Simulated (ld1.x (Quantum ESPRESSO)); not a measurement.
# A PAW potential for Zn, from input to tests

Aim: build the potential from the settings below, then test how well it stands in for the atom: other configurations, scattering, ghost states and the plane-wave cutoff that it needs.

Program: ld1.x (Quantum ESPRESSO) 7.5. Reference atom: LDA (PZ), scalar-relativistic, spherical and spin-unpolarised. All values are calculated.

1 further run of the same task is left out (it didn't finish).

### Step 1. Settings

Typed settings, in words:

```
element                 : zinc (Zn, Z = 30)
type                    : PAW
frozen core             : [Ne] 3s2
valence charge          : 18
reference configuration : 3p6 3d10 4s1.5 4p0 (charge +0.5)
partial waves           : 4s (bound): rcut 1.75, rcutus 2.25 bohr; 4s channel at 0.05 Ry: rcut 1.75, rcutus 2.25 bohr; 3p (bound): rcut 1.20, rcutus 1.78 bohr; 4p (bound, empty): rcut 1.20, rcutus 1.78 bohr; 3d (bound): rcut 0.85, rcutus 1.20 bohr; 3d channel at -0.3 Ry: rcut 0.85, rcutus 1.20 bohr
local potential         : all-electron potential smoothed inside 0.90 bohr (lloc = -1)
core correction         : Bessel-smoothed model core, default radius (core density twice the valence density)
augmentation charge     : PSQ, inside the norm-conserving radii
```

The nodes and maxima of the atom's own shells, from an earlier all-electron run, set the scale for the radii.

All-electron outer shells of the reference configuration (LDA (PZ), scalar-relativistic, ld1.x):

```json
{"shell": "2p", "level (eV)": "-1008.06", "outermost node (bohr)": "–", "outermost maximum (bohr)": "0.15"}
{"shell": "3s", "level (eV)": "-133.29", "outermost node (bohr)": "0.28", "outermost maximum (bohr)": "0.59"}
{"shell": "3p", "level (eV)": "-87.93", "outermost node (bohr)": "0.25", "outermost maximum (bohr)": "0.59"}
{"shell": "3d", "level (eV)": "-15.06", "outermost node (bohr)": "–", "outermost maximum (bohr)": "0.56"}
{"shell": "4s", "level (eV)": "-10.14", "outermost node (bohr)": "0.85", "outermost maximum (bohr)": "2.04"}
{"shell": "4p", "level (eV)": "-4.42", "outermost node (bohr)": "0.92", "outermost maximum (bohr)": "2.71"}
```

### Step 2. Generating the potential

Zn.in

```
 &input
   title='Zn', zed=30., rel=1, dft='PZ', iswitch=3,
   config='[Ar] 3d10 4s1.5 4p0',
   nld=3, rlderiv=2.45, eminld=-8.0, emaxld=5.0, deld=0.04
 /
 &inputp
   pseudotype=3, lpaw=.true., tm=.true., lloc=-1, rcloc=0.90,
   nlcc=.true., new_core_ps=.true.,
   which_augfun='PSQ', rmatch_augfun_nc=.true.,
   file_pseudopw='Zn.UPF', file_wfcaegen='ae.wfc', file_wfcncgen='nc.wfc', file_beta='beta', file_chi='chi', file_wfcusgen='us.wfc'
 /
6
4S  1  0   1.50   0.00  1.75  2.25  0.0
4S  1  0   0.00   0.05  1.75  2.25  0.0
3P  2  1   6.00   0.00  1.20  1.78  0.0
4P  3  1   0.00   0.00  1.20  1.78  0.0
3D  3  2  10.00   0.00  0.85  1.20  0.0
3D  3  2   0.00  -0.30  0.85  1.20  0.0
 &test
   configts(1)='3p6 3d10 4s1.5 4p0'
 /
```

Launch:

```bash
ld1.x < Zn.in > Zn.out
```

What the program wrote to Zn.out (without the banner and most projector matrices):

```text
     Program LD1 v.7.5
     --------------------------- All-electron run ----------------------------

     Zn
     scalar relativistic calculation

     atomic number is 30.00
     dft =PZ   lsd =0 sic =0 latt =0  beta=0.20 tr2=1.0E-14
     Exchange-correlation= PZ
                           (   1   1   0   0   0   0   0)
     mesh =1201 r(mesh) =  99.36527 a.u. xmin = -7.00 dx = 0.01250
     1 Ry =  13.60569312 eV, c = 137.03599908

     n l     nl                  e(Ry)          e(Ha)          e(eV)
     1 0     1S 1( 2.00)      -699.1117      -349.5559     -9511.8999
     2 0     2S 1( 2.00)       -85.3149       -42.6574     -1160.7683
     2 1     2P 1( 6.00)       -74.0908       -37.0454     -1008.0572
     3 0     3S 1( 2.00)        -9.7963        -4.8982      -133.2855
     3 1     3P 1( 6.00)        -6.4625        -3.2313       -87.9272
     3 2     3D 1(10.00)        -1.1070        -0.5535       -15.0621
     4 0     4S 1( 1.50)        -0.7456        -0.3728       -10.1438
     4 1     4P 1( 0.00)        -0.3252        -0.1626        -4.4241

     final scf error:  7.5E-15 reached in  25 iterations

     Etot =   -3586.332407 Ry,   -1793.166204 Ha,  -48794.538173 eV

     Ekin =    3642.002433 Ry,    1821.001216 Ha,   49551.967453 eV
     Encl =   -8637.939545 Ry,   -4318.969773 Ha, -117525.154670 eV
     Eh   =    1546.912526 Ry,     773.456263 Ha,   21046.817119 eV
     Exc  =    -137.307821 Ry,     -68.653910 Ha,   -1868.168076 eV

     normalization and overlap integrals

     s(1S/1S) =  1.000000  <r> =   0.0504  <r2> =    0.0034  r(max) =   0.0329
     s(2S/2S) =  1.000000  <r> =   0.2266  <r2> =    0.0606  r(max) =   0.1894
     s(2P/2P) =  1.000000  <r> =   0.1985  <r2> =    0.0483  r(max) =   0.1513
     s(3S/3S) =  1.000000  <r> =   0.6825  <r2> =    0.5387  r(max) =   0.5908
     s(3P/3P) =  1.000000  <r> =   0.7143  <r2> =    0.6036  r(max) =   0.5908
     s(3D/3D) =  1.000000  <r> =   0.9051  <r2> =    1.1066  r(max) =   0.5620
     s(4S/4S) =  1.000000  <r> =   2.4910  <r2> =    7.1958  r(max) =   2.0366
     s(4P/4P) =  1.000000  <r> =   3.4355  <r2> =   13.9352  r(max) =   2.7150

     ------------------------ End of All-electron run ------------------------

     --------------------- Generating PAW atomic setup --------------------

      Generating local potential from pseudized AE potential:
      Matching radius rcloc =   0.9000

      Local pseudo, rcloc= 0.904 Estimated cut-off energy=    30.24 Ry

      Computing core charge for nlcc:

       r > 0.31 : true rho core
      Core charge pseudized with two Bessel functions
      Integrated core pseudo-charge :   9.54
      Wfc-us  4S rcutus= 2.223  Estimated cut-off energy=     9.23 Ry
      Wfc-us  4S rcutus= 2.223  Estimated cut-off energy=    10.87 Ry
      Wfc-us  3P rcutus= 1.775  Estimated cut-off energy=    28.42 Ry
      Wfc-us  4P rcutus= 1.775  Estimated cut-off energy=    22.15 Ry
      Wfc-us  3D rcutus= 1.190  Estimated cut-off energy=    81.82 Ry
      Wfc-us  3D rcutus= 1.190  Estimated cut-off energy=    88.94 Ry

     Required augmentation: PSQ   radius:    2.250000

     Q pseudized with Bessel functions
     Expected ecutrho=     542.9316 due to l1=  2   l2=  2

     Estimated PAW energy = -446.324818 Ryd

     The PAW screened D coefficients
     2.04358     1.80385     0.00000     0.00000     0.00000     0.00000
     1.80385     1.59628     0.00000     0.00000     0.00000     0.00000
     0.00000     0.00000    -5.68482    -0.47088     0.00000     0.00000
     0.00000     0.00000    -0.47088     0.14947     0.00000     0.00000
     0.00000     0.00000     0.00000     0.00000    -2.00850    -1.11637
     0.00000     0.00000     0.00000     0.00000    -1.11637    -0.61178

     The PAW descreened D coefficients (US)
     0.59078     0.44295     0.00000     0.00000     0.00000     0.00000
     0.44295     0.32239     0.00000     0.00000     0.00000     0.00000
     0.00000     0.00000    11.97361     4.28412     0.00000     0.00000
     0.00000     0.00000     4.28412     0.58292     0.00000     0.00000
     0.00000     0.00000     0.00000     0.00000     7.75505     4.93422
     0.00000     0.00000     0.00000     0.00000     4.93422     3.13555

     ------------------- End of pseudopotential generation -------------------

     [... the all-electron block is printed once more ...]


     Computing logarithmic derivative in   2.44140

       Warning: n=3, l=1 expected 1 nodes, found 0
       Setting wfc to zero for this iteration
       (This warning will only be printed once per wavefunction)

       Zero norm: self consistency problem; state:  4 (l=  1, j=0.0)
     Computing logarithmic derivative in   2.44140
     Computing the partial wave expansion
     R is outside the sphere for l=    0 j= 0.00
     R is outside the sphere for l=    0 j= 0.00
     R is outside the sphere for l=    1 j= 0.00
     R is outside the sphere for l=    1 j= 0.00
     R is outside the sphere for l=    2 j= 0.00
     R is outside the sphere for l=    2 j= 0.00

     ---------------------- Testing the pseudopotential ----------------------

     Zn
     scalar relativistic calculation

     atomic number is 30.00   valence charge is 18.00
     dft = SLA  PZ   NOGX NOGC   lsd =0 sic =0 latt =0  beta=0.20 tr2=1.0E-14
     mesh =1201 r(mesh) =  99.36527 xmin = -7.00 dx = 0.01250

     n l     nl             e AE (Ry)        e PS (Ry)    De AE-PS (Ry)
     2 1     3P   1( 6.00)       -6.46253       -6.46254        0.00001
     3 2     3D   1(10.00)       -1.10705       -1.10706        0.00002
     1 0     4S   1( 1.50)       -0.74555       -0.74556        0.00000
     3 1     4P   1( 0.00)       -0.32517       -0.32517        0.00000

     eps = 2.7E-15  iter =  4

     Etot =   -3586.332407 Ry,   -1793.166204 Ha,  -48794.538173 eV
     Etotps =  -446.324875 Ry,    -223.162437 Ha,   -6072.559277 eV

     Ekin =     427.643391 Ry,     213.821695 Ha,    5818.384740 eV
     Encl =   -1046.861323 Ry,    -523.430661 Ha,  -14243.273900 eV
     Ehrt =     310.200858 Ry,     155.100429 Ha,    4220.497675 eV
     Ecxc =    -137.307800 Ry,     -68.653900 Ha,   -1868.167792 eV
     (Ecc =     -48.924344 Ry,     -24.462172 Ha,    -665.649607 eV)

     ---------------------- End of pseudopotential test ----------------------
```

Run time: 4 s. Hardware: 1 thread, shared host. (Generation and the later configuration tests together.)

All-electron and pseudo partial waves u(r) = r·R(r), from the program's wave files:

```csv
r (bohr),4s AE,4s PS,4p AE,4p PS
0.113,0.1442,0.0632,0.1211,0.0014
0.225,0.0970,0.1253,0.0259,0.0056
0.338,-0.1433,0.1868,-0.1178,0.0132
0.450,-0.2819,0.2462,-0.1944,0.0246
0.563,-0.2862,0.3038,-0.1998,0.0405
0.675,-0.2013,0.3583,-0.1577,0.0614
0.788,-0.0728,0.4102,-0.0901,0.0879
0.900,0.0660,0.4581,-0.0131,0.1197
1.013,0.2000,0.5025,0.0660,0.1568
1.125,0.3183,0.5424,0.1409,0.1979
1.238,0.4196,0.5782,0.2105,0.2424
1.350,0.5016,0.6090,0.2727,0.2881
1.463,0.5667,0.6353,0.3281,0.3340
1.575,0.6154,0.6564,0.3761,0.3776
1.688,0.6505,0.6727,0.4177,0.4178
1.800,0.6732,0.6838,0.4527,0.4527
1.913,0.6858,0.6898,0.4822,0.4822
2.025,0.6896,0.6906,0.5062,0.5062
2.138,0.6864,0.6864,0.5256,0.5256
2.250,0.6773,0.6773,0.5404,0.5404
2.363,0.6633,0.6633,0.5514,0.5514
2.475,0.6458,0.6458,0.5588,0.5588
2.588,0.6252,0.6252,0.5631,0.5631
2.700,0.6026,0.6026,0.5645,0.5645
2.813,0.5782,0.5782,0.5635,0.5635
2.925,0.5530,0.5530,0.5602,0.5602
```

(Continued in part 2 of 2.)
